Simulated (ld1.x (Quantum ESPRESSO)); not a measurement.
# A PAW potential for curium, from input to tests, part 2 of 2

Task: generate the file, and judge it by its errors in other configurations, its logarithmic derivatives, its ghosts and its cutoff.

ld1.x (Quantum ESPRESSO) 7.5; PBE, scalar-relativistic. Earlier steps stand in the parts before.

## Step 3: Configuration tests

File Cm.test.in:

```
 &input
   title='Cm', zed=96., rel=1, dft='PBE', iswitch=2,
   config='[Rn] 5f7 6d1 7s1 7p1'
 /
 &test
   file_pseudo='Cm.UPF', nconf=8,
   configts(1)='5f7 6s2 6p6 6d1 7s1 7p1',
   configts(2)='5f7 6s2 6p6 6d1 7s2 7p0',
   configts(3)='5f7 6s2 6p6 6d1 7s1 7p0',
   configts(4)='5f7 6s2 6p6 6d1 7s0 7p0',
   configts(5)='5f6 6s2 6p6 6d1 7s2 7p0',
   configts(6)='5f7 6s2 6p5 6d1 7s2 7p0',
   configts(7)='5f7 6s2 6p6 6d1.5 7s1.5 7p0',
   configts(8)='5f6 6s2 6p6 6d0 7s0 7p0'
 /
```

On the command line:

```sh
$ ld1.x < Cm.test.in > Cm.test.out
```

Cm.test.out, the pseudopotential blocks, each with the warnings that came before it:

```text
     ---------------------- Testing the pseudopotential ----------------------

     Cm
     scalar relativistic calculation

     atomic number is 96.00   valence charge is 18.00
     dft =SLA  PW   PBX  PBC   lsd =0 sic =0 latt =0  beta=0.20 tr2=1.0E-14
     mesh =1295 r(mesh) = 100.54967 xmin = -7.00 dx = 0.01250

     n l     nl             e AE (Ry)        e PS (Ry)    De AE-PS (Ry)
     4 3     5F   1( 7.00)       -0.61502       -0.61500       -0.00003
     1 0     6S   1( 2.00)       -4.23681       -4.23679       -0.00002
     2 1     6P   1( 6.00)       -2.02314       -2.02313       -0.00001
     3 2     6D   1( 1.00)       -0.23493       -0.23493       -0.00000
     2 0     7S   1( 1.00)       -0.40347       -0.40346       -0.00001
     3 1     7P   1( 1.00)       -0.13297       -0.13298        0.00000

     eps = 1.7E-15  iter =  6

     Etot =  -62451.056844 Ry,  -31225.528422 Ha, -849689.914621 eV
     Etotps = -1180.879138 Ry,    -590.439569 Ha,  -16066.679172 eV

     Ekin =     391.387173 Ry,     195.693587 Ha,    5325.093772 eV
     Encl =    -724.013946 Ry,    -362.006973 Ha,   -9850.711561 eV
     Ehrt =     171.642259 Ry,      85.821129 Ha,    2335.311901 eV
     Ecxc =   -1019.894625 Ry,    -509.947312 Ha,  -13876.373284 eV
     (Ecc =    -102.131185 Ry,     -51.065592 Ha,   -1389.565559 eV)

     ---------------------- End of pseudopotential test ----------------------

     ---------------------- Testing the pseudopotential ----------------------

     Cm
     [...]
     n l     nl             e AE (Ry)        e PS (Ry)    De AE-PS (Ry)
     4 3     5F   1( 7.00)       -0.49976       -0.50192        0.00216
     1 0     6S   1( 2.00)       -4.11977       -4.11977        0.00000
     2 1     6P   1( 6.00)       -1.90726       -1.90947        0.00221
     3 2     6D   1( 1.00)       -0.14747       -0.14668       -0.00080
     2 0     7S   1( 2.00)       -0.33269       -0.33290        0.00022
     3 1     7P   1( 0.00)       -0.08176       -0.07787       -0.00389

     eps = 8.8E-15  iter = 16

     Etot =  -62451.317564 Ry,  -31225.658782 Ha, -849693.461907 eV
     Etotps = -1181.142598 Ry,    -590.571299 Ha,  -16070.263724 eV
     dEtot_ae =      -0.260721 Ry
     dEtot_ps =      -0.263460 Ry,   Delta E=       0.002739 Ry

     [...]
     ---------------------- End of pseudopotential test ----------------------

     ---------------------- Testing the pseudopotential ----------------------

     Cm
     [...]
     n l     nl             e AE (Ry)        e PS (Ry)    De AE-PS (Ry)
     4 3     5F   1( 7.00)       -0.97118       -0.97384        0.00266
     1 0     6S   1( 2.00)       -4.59271       -4.59346        0.00075
     2 1     6P   1( 6.00)       -2.37968       -2.38221        0.00253
     3 2     6D   1( 1.00)       -0.57550       -0.57460       -0.00090
     2 0     7S   1( 1.00)       -0.72665       -0.72677        0.00013
     3 1     7P   1( 0.00)       -0.40269       -0.39361       -0.00907  !

     eps = 4.6E-15  iter = 16

     Etot =  -62450.792676 Ry,  -31225.396338 Ha, -849686.320443 eV
     Etotps = -1180.617222 Ry,    -590.308611 Ha,  -16063.115621 eV
     dEtot_ae =       0.264167 Ry
     dEtot_ps =       0.261916 Ry,   Delta E=       0.002251 Ry

     [...]
     ---------------------- End of pseudopotential test ----------------------

     ---------------------- Testing the pseudopotential ----------------------

     Cm
     [...]
     n l     nl             e AE (Ry)        e PS (Ry)    De AE-PS (Ry)
     4 3     5F   1( 7.00)       -1.51824       -1.52616        0.00792  !
     1 0     6S   1( 2.00)       -5.14254       -5.14828        0.00573  !
     2 1     6P   1( 6.00)       -2.92535       -2.93124        0.00590  !
     3 2     6D   1( 1.00)       -1.06752       -1.06840        0.00088
     2 0     7S   1( 0.00)       -1.16813       -1.16906        0.00093
     3 1     7P   1( 0.00)       -0.77348       -0.71647       -0.05701  !

     eps = 6.5E-15  iter = 20

     Etot =  -62449.849555 Ry,  -31224.924777 Ha, -849673.488621 eV
     Etotps = -1179.673159 Ry,    -589.836579 Ha,  -16050.270982 eV
     dEtot_ae =       1.207289 Ry
     dEtot_ps =       1.205980 Ry,   Delta E=       0.001309 Ry

     [...]
     ---------------------- End of pseudopotential test ----------------------

     Warning: n=2, l=1 expected 0 nodes, found 2
     ---------------------- Testing the pseudopotential ----------------------

     Cm
     [...]
     n l     nl             e AE (Ry)        e PS (Ry)    De AE-PS (Ry)
     4 3     5F   1( 6.00)       -1.37055       -1.45250        0.08195  !
     1 0     6S   1( 2.00)       -4.95441       -5.00815        0.05374  !
     2 1     6P   1( 6.00)       -2.66851       -2.70019        0.03167  !
     3 2     6D   1( 1.00)       -0.72758       -0.74275        0.01516  !
     2 0     7S   1( 2.00)       -0.82060       -0.82464        0.00404
     3 1     7P   1( 0.00)       -0.45223       -0.40492       -0.04730  !

     eps = 9.3E-15  iter = 16

     Etot =  -62450.394428 Ry,  -31225.197214 Ha, -849680.901994 eV
     Etotps = -1180.185660 Ry,    -590.092830 Ha,  -16057.243917 eV
     dEtot_ae =       0.662416 Ry
     dEtot_ps =       0.693478 Ry,   Delta E=      -0.031063 Ry

     [...]
     ---------------------- End of pseudopotential test ----------------------

     ---------------------- Testing the pseudopotential ----------------------

     Cm
     [...]
     n l     nl             e AE (Ry)        e PS (Ry)    De AE-PS (Ry)
     4 3     5F   1( 7.00)       -1.25214       -1.27791        0.02577  !
     1 0     6S   1( 2.00)       -4.87104       -4.89333        0.02229  !
     2 1     6P   1( 5.00)       -2.61858       -2.63315        0.01457  !
     3 2     6D   1( 1.00)       -0.71688       -0.72228        0.00540  !
     2 0     7S   1( 2.00)       -0.81849       -0.82009        0.00160
     3 1     7P   1( 0.00)       -0.45154       -0.39845       -0.05309  !

     eps = 3.8E-15  iter = 26

     Etot =  -62449.069238 Ry,  -31224.534619 Ha, -849662.871872 eV
     Etotps = -1178.881920 Ry,    -589.440960 Ha,  -16039.505630 eV
     dEtot_ae =       1.987605 Ry
     dEtot_ps =       1.997218 Ry,   Delta E=      -0.009613 Ry

     [...]
     ---------------------- End of pseudopotential test ----------------------

     ---------------------- Testing the pseudopotential ----------------------

     Cm
     [...]
     n l     nl             e AE (Ry)        e PS (Ry)    De AE-PS (Ry)
     4 3     5F   1( 7.00)       -0.47073       -0.47059       -0.00014
     1 0     6S   1( 2.00)       -4.08909       -4.08757       -0.00152
     2 1     6P   1( 6.00)       -1.87956       -1.88059        0.00103
     3 2     6D   1( 1.50)       -0.13271       -0.13203       -0.00067
     2 0     7S   1( 1.50)       -0.32241       -0.32282        0.00042
     3 1     7P   1( 0.00)       -0.07908       -0.07515       -0.00393

     eps = 6.5E-15  iter = 19

     Etot =  -62451.223931 Ry,  -31225.611966 Ha, -849692.187964 eV
     Etotps = -1181.048244 Ry,    -590.524122 Ha,  -16068.979973 eV
     dEtot_ae =      -0.167088 Ry
     dEtot_ps =      -0.169106 Ry,   Delta E=       0.002018 Ry

     [...]
     ---------------------- End of pseudopotential test ----------------------
```

1 test gave no usable energy difference (5f6 6s2 6p6 6d0 7s0 7p0); the test run stopped with "negative rho".

The tests as a table, with energies relative to 5f7 6s2 6p6 6d1 7s1 7p1. A star marks tests that logged a warning.

```csv
valence configuration,charge,ΔE all-electron (eV),error AE − PS (meV)
5f7 6s2 6p6 6d1 7s2 7p0,0,-3.547,+37
5f7 6s2 6p6 6d1 7s1 7p0,+1,3.594,+31
5f7 6s2 6p6 6d1 7s0 7p0,+2,16.426,+18
5f6 6s2 6p6 6d1 7s2 7p0 *,+1,9.013,-423
5f7 6s2 6p5 6d1 7s2 7p0,+1,27.043,-131
5f7 6s2 6p6 6d1.5 7s1.5 7p0,0,-2.273,+27
```

## Step 4: Does it scatter like the atom?

Taken from the files of the generation run. The phase is arctan(r·u′/u) with u = r·R, unwrapped, with energies in Ry. A pole is an energy at which the radial function vanishes at the test radius. The pseudo phase is shifted by a multiple of π to meet the all-electron one at the reference energy. Levels narrower than the energy grid can be missing from the poles. Left out: p, where the overlap operator is not positive , so their phases aren't trusted. The last column is the largest difference on the grid between −1 and +1 Ry.

```tsv
channel	radius (bohr)	reference (Ry)	poles AE	poles PS	window around the reference with phases within 0.05 rad (Ry)	largest difference near zero (rad)
s	3.78	-0.40	-4.23, 0.47, 4.93	-4.23, 0.47, 4.93	the whole range	0.000
d	3.78	-0.23	0.09, 3.39	0.09, 3.34, 4.50	below 1.2	0.014
f	3.78	-0.62	-0.60, 2.15	-0.60, 2.15	the whole range	0.000
```

Phases (rad) along the scan:

| E (Ry) | d AE | d PS | s AE | s PS |
| --- | --- | --- | --- | --- |
| -6.00 | 1.461 | 1.461 | 1.456 | 1.456 |
| -5.48 | 1.456 | 1.456 | 1.450 | 1.450 |
| -4.96 | 1.450 | 1.450 | 1.443 | 1.443 |
| -4.44 | 1.443 | 1.442 | 1.432 | 1.432 |
| -3.92 | 1.434 | 1.434 | -1.716 | -1.716 |
| -3.40 | 1.423 | 1.423 | -1.730 | -1.730 |
| -2.88 | 1.409 | 1.409 | -1.749 | -1.749 |
| -2.36 | 1.390 | 1.390 | -1.776 | -1.776 |
| -1.84 | 1.362 | 1.361 | -1.820 | -1.820 |
| -1.32 | 1.313 | 1.312 | -1.910 | -1.910 |
| -0.80 | 1.185 | 1.183 | -2.241 | -2.241 |
| -0.28 | -0.578 | -0.579 | -4.173 | -4.173 |
| 0.24 | -1.651 | -1.655 | -4.645 | -4.645 |
| 0.76 | -1.857 | -1.871 | -4.775 | -4.775 |
| 1.28 | -2.396 | -2.475 | -4.875 | -4.875 |
| 1.80 | -4.155 | -4.188 | -5.042 | -5.041 |
| 2.32 | -4.532 | -4.535 | -5.788 | -5.787 |
| 2.84 | -4.646 | -4.646 | -7.390 | -7.390 |
| 3.36 | -4.709 | -4.715 | -7.671 | -7.671 |
| 3.88 | -4.760 | -4.817 | -7.765 | -7.765 |
| 4.40 | -4.815 | -7.827 | -7.816 | -7.817 |
| 4.92 | -4.904 | -7.917 | -7.853 | -7.854 |

## Step 5: Plane-wave convergence, by spherical Bessel functions

This step uses the generator's waves and projectors in a separate script. Basis: spherical Bessel functions vanishing at 20 bohr, q² up to the cutoff; potential fixed at the reference.

No cutoffs are read. The overlap operator is not positive in p (lowest eigenvalue -0.834), so the test is not defined there. Ghost test: ghost state, bound below the all-electron valence or empty levels of the same l: s at -98.8 eV (p not tested).

## Step 6: What came out

The summary covers parts 1 to 2.

| quantity | value |
| --- | --- |
| cutoffs | not determined |
| bound ghosts | s at -98.80 eV |
| largest test error (AE − PS) | -423 meV, for 5f6 6s2 6p6 6d1 7s2 7p0 (this test logged a warning) (1 test unsolved) |
| largest phase difference near zero energy, channels read | 0.014 rad |
| lowest eigenvalue of the overlap (Bessel basis) | -0.834 (p) |
| density cutoff estimated by the generator | 784 Ry |

In words: A bound ghost (s) makes it unfit for use: electrons can fall into a state that the atom doesn't have. The overlap operator is not positive definite in p, so a plane-wave run would break down once the basis is large enough. By total energies transferability is poor: the largest error is 423 meV on 9.0 eV, for 5f6 6s2 6p6 6d1 7s2 7p0. No cutoffs are read. Near zero energy the phases of the channels with partial waves that could be evaluated agree within 0.014 rad.

Time and hardware: the run behind this needed 3.6 s on one thread of Arm Neoverse V1. The machine was shared, so the time is rough.
